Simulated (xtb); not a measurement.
# CH8NSeSi+ (SMILES C[Se][SiH2][NH3+]): GFN2-xTB

We compute a geometry optimisation of CH8NSeSi+. 

Program for the calculation: xtb 6.7.1 later snapshot.

### Step 1. The structure to begin with

CH8NSeSi+ has 12 atoms, charge +1, and is taken as a singlet. SMILES: `C[Se][SiH2][NH3+]`. All atoms were displaced at random from a relaxed shape. The run starts from this shape.

Bond lengths: C1–Se2 2.027 Å, Se2–Si3 2.358 Å, Si3–N4 2.074 Å, C1–H5 0.949 Å, C1–H6 1.216 Å, C1–H7 1.112 Å, Si3–H8 1.499 Å, Si3–H9 1.476 Å, N4–H10 0.718 Å, N4–H11 1.033 Å, N4–H12 1.120 Å. Some angles: C1–Se2–Si3 95.1°, Se2–Si3–N4 94.2°, Se2–C1–H5 115.3°, Se2–C1–H6 94.4°, Se2–C1–H7 100.3°, Se2–Si3–H8 118.3°, Se2–Si3–H9 117.8°, N4–Si3–H8 100.5°, N4–Si3–H9 87.7°, Si3–N4–H10 102.4°.

### Step 2. A structure relaxation at GFN2-xTB

Contents of struc.tmol:

```
$coord
     -2.734962825648      3.981274999362      0.627653635033  c
     -0.075173305238      2.223716319892     -1.497362289370  se
     -0.102838895702     -1.547515620717      0.876757332781  si
      3.034408827357     -3.047901471886     -0.931842849314  n
     -2.275910555454      4.283839049175      2.334681037930  h
     -2.892565984442      5.804255997266     -0.762410004980  h
     -4.470355017676      3.037394594633     -0.088495874416  h
     -2.046800160105     -3.512698509499      0.255169718608  h
      1.372054550046     -1.605738082617      3.243790481965  h
      4.037947885839     -2.255917253056     -0.478516449278  h
      3.190745869647     -4.885206593815     -0.292813063011  h
      2.706031118680     -3.071825404624     -3.022635833600  h
$end
```

Command:

```
$ xtb struc.tmol --chrg 1 -o crude > xtb.out 2> xtb.err
```

Log:

```text
* xtb version 6.7.1
[...]
          :  # basis functions                  36          :
[...]
          :  # electrons                        26          :
[...]
          :  Hamiltonian                  GFN2-xTB          :
[...]
          :  net charge                          1          :
          :  unpaired electrons                  0          :
[...]
   *** convergence criteria satisfied after 14 iterations ***
[...]
   *** GEOMETRY OPTIMIZATION CONVERGED AFTER 7 ITERATIONS ***
[...]
   *** convergence criteria satisfied after 3 iterations ***
[...]
         ::                     SUMMARY                     ::
         :::::::::::::::::::::::::::::::::::::::::::::::::::::
         :: total energy             -13.651464228695 Eh    ::
         :: gradient norm              0.009191306681 Eh/a0 ::
         :: HOMO-LUMO gap              3.240171312002 eV    ::
         ::.................................................::
         :: SCC energy               -13.788396944216 Eh    ::
         :: -> isotropic ES            0.107255522272 Eh    ::
         :: -> anisotropic ES         -0.002634769782 Eh    ::
         :: -> anisotropic XC         -0.004175124257 Eh    ::
         :: -> dispersion             -0.006145373423 Eh    ::
         :: repulsion energy           0.136932715521 Eh    ::
         :: add. restraining           0.000000000000 Eh    ::
         :: total charge               1.000000000000 e     ::
         :::::::::::::::::::::::::::::::::::::::::::::::::::::
[...]
        13        2.0000           -0.5294934             -14.4082 (HOMO)
        14                         -0.4104193             -11.1681 (LUMO)
[...]
     #   Z          covCN         q      C6AA      α(0)
     1   6          3.742    -0.091    22.313     6.739
     2  34          1.848    -0.080   238.361    26.903
     3  14          3.508     0.491   100.488    19.380
     4   7          3.369    -0.311    27.990     7.858
     5   1          0.925     0.079     1.991     2.206
     6   1          0.925     0.106     1.732     2.058
     7   1          0.925     0.079     1.988     2.205
     8   1          0.919     0.009     2.904     2.665
     9   1          0.919     0.004     2.983     2.701
    10   1          0.859     0.239     0.927     1.509
    11   1          0.860     0.234     0.946     1.524
    12   1          0.859     0.240     0.925     1.507
[...]
molecular dipole:
                 x           y           z       tot (Debye)
 q only:        0.940      -1.553      -0.018
   full:        1.011      -1.662      -0.002       4.945
molecular quadrupole (traceless):
[...]
          | TOTAL ENERGY              -13.651464228695 Eh   |
          | GRADIENT NORM               0.009191306681 Eh/α |
          | HOMO-LUMO GAP               3.240171312002 eV   |
           -------------------------------------------------
[...]
```

Standard error:

```text
normal termination of xtb
```

Run time: 0.11 s. Hardware: 1 thread of Arm Neoverse N1, shared host.

The path in brief:

| step | energy from the first frame kept (eV) |
| --- | --- |
| 0 | 0.0000 |
| 1 | -4.9289 |
| 2 | -5.2827 |
| 3 | -5.3587 |
| 4 | -5.4195 |
| 5 | -5.4302 |
| 6 | -5.4376 |

After the run. Bond lengths: C1–Se2 1.954 Å, Se2–Si3 2.225 Å, Si3–N4 1.945 Å, C1–H5 1.087 Å, C1–H6 1.089 Å, C1–H7 1.088 Å, Si3–H8 1.460 Å, Si3–H9 1.462 Å, N4–H10 1.028 Å, N4–H11 1.020 Å, N4–H12 1.023 Å. Some angles: C1–Se2–Si3 101.8°, Se2–Si3–N4 98.0°, Se2–C1–H5 109.8°, Se2–C1–H6 107.3°, Se2–C1–H7 109.6°, Se2–Si3–H8 121.2°, Se2–Si3–H9 119.9°, N4–Si3–H8 99.9°, N4–Si3–H9 98.2°, Si3–N4–H10 108.5°.

### Step 3. Results

Level: GFN2-xTB.

| quantity | value |
| --- | --- |
| total energy at the end | -13.65146 Eh |
| HOMO energy | -14.41 eV |
| LUMO energy | -11.17 eV |
| HOMO–LUMO gap | 3.24 eV |
| dispersion energy | -16.13 kJ/mol |
| mean polarisability (D4 model) | 77.3 bohr³ |

In words: At the final geometry: Bond lengths: C1–Se2 1.954 Å, Se2–Si3 2.225 Å, Si3–N4 1.945 Å, C1–H5 1.087 Å, C1–H6 1.089 Å, C1–H7 1.088 Å, Si3–H8 1.460 Å, Si3–H9 1.462 Å, N4–H10 1.028 Å, N4–H11 1.020 Å, N4–H12 1.023 Å. Some angles: C1–Se2–Si3 101.8°, Se2–Si3–N4 98.0°, Se2–C1–H5 109.8°, Se2–C1–H6 107.3°, Se2–C1–H7 109.6°, Se2–Si3–H8 121.2°, Se2–Si3–H9 119.9°, N4–Si3–H8 99.9°, N4–Si3–H9 98.2°, Si3–N4–H10 108.5°. The optimisation took 7 steps and changed the energy by -5.438 eV. Mulliken charges run from -0.31 on N4 to +0.49 on Si3.
